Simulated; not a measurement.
# ZrTi: the cost of one run

Program: an electronic-structure code. Level of theory: DFT PBEsol, scalar-relativistic, plane waves, PAW. These are calculated values, not measurements.

## Step 1: The structure to begin with

The structure is tetragonal, space group P4/mmm (No. 123). Conventional cell: a = 3.112 Å, b = 3.112 Å, c = 4.198 Å, α = 90.00°, β = 90.00°, γ = 90.00°. Zr (site symmetry 4/mmm) is surrounded by 8 Ti at 3.04 Å and 4 Zr at 3.11 Å. Around Ti (site symmetry 4/mmm) lie 8 Zr at 3.04 Å and 4 Ti at 3.11 Å.

Coordinates:

```cif
data_structure
_symmetry_space_group_name_H-M 'P4/mmm'
_symmetry_Int_Tables_number 123
_cell_length_a 3.1119
_cell_length_b 3.1119
_cell_length_c 4.1978
_cell_angle_alpha 90.000
_cell_angle_beta 90.000
_cell_angle_gamma 90.000
_cell_volume 40.65
loop_
_atom_site_label
_atom_site_type_symbol
_atom_site_symmetry_multiplicity
_atom_site_Wyckoff_symbol
_atom_site_fract_x
_atom_site_fract_y
_atom_site_fract_z
_atom_site_occupancy
Zr1 Zr 1 d 0.50000 0.50000 0.50000 1
Ti1 Ti 1 a 0.00000 0.00000 0.00000 1
```

The structure comes from the Materials Project (structure only).

## Step 2: A random distortion, cell strained

The change: strain xx, yy, zz, yz, xz, xy = -1.3, +0.3, -3.5, +1.3, +1.8, -0.2 %; atoms moved by 0.25 Å root mean square, at most 0.25 Å.

input.yaml reads:

```yaml
crystal:
  lattice:
    - [3.0703906678, -0.0072196892, 0.0551434882]
    - [-0.0072196892, 3.1212085663, 0.0402684389]
    - [0.0743843958, 0.0543190791, 4.0500456496]
  atoms:
    - { symbol: Zr, position: [0.5326870581, 0.4596489001, 0.5454408477] }
    - { symbol: Ti, position: [-0.0326870581, 0.0403510999, -0.0454408477] }
basis:
  ecutwfc: 420
kpoints:
  mp_grid: { grid: [12, 12, 10] }
hamiltonian:
  xc: pbesol
scf:
  occupations: { method: gaussian, width: 0.1 }
output:
  forces: true
  stress: true
  eigenvalues: true
```

On the command line:

```console
$ dft run input.yaml --threads 1 --pin off --max-ram 1331MiB --backend cpu --events-out ev --progress --plain --runs-dir out
```

**Question.** How long does this run take on 1 thread of an x86-64 CPU, shared host, and how much memory does it need?

About 33 s, with a peak of 0.82 GiB.
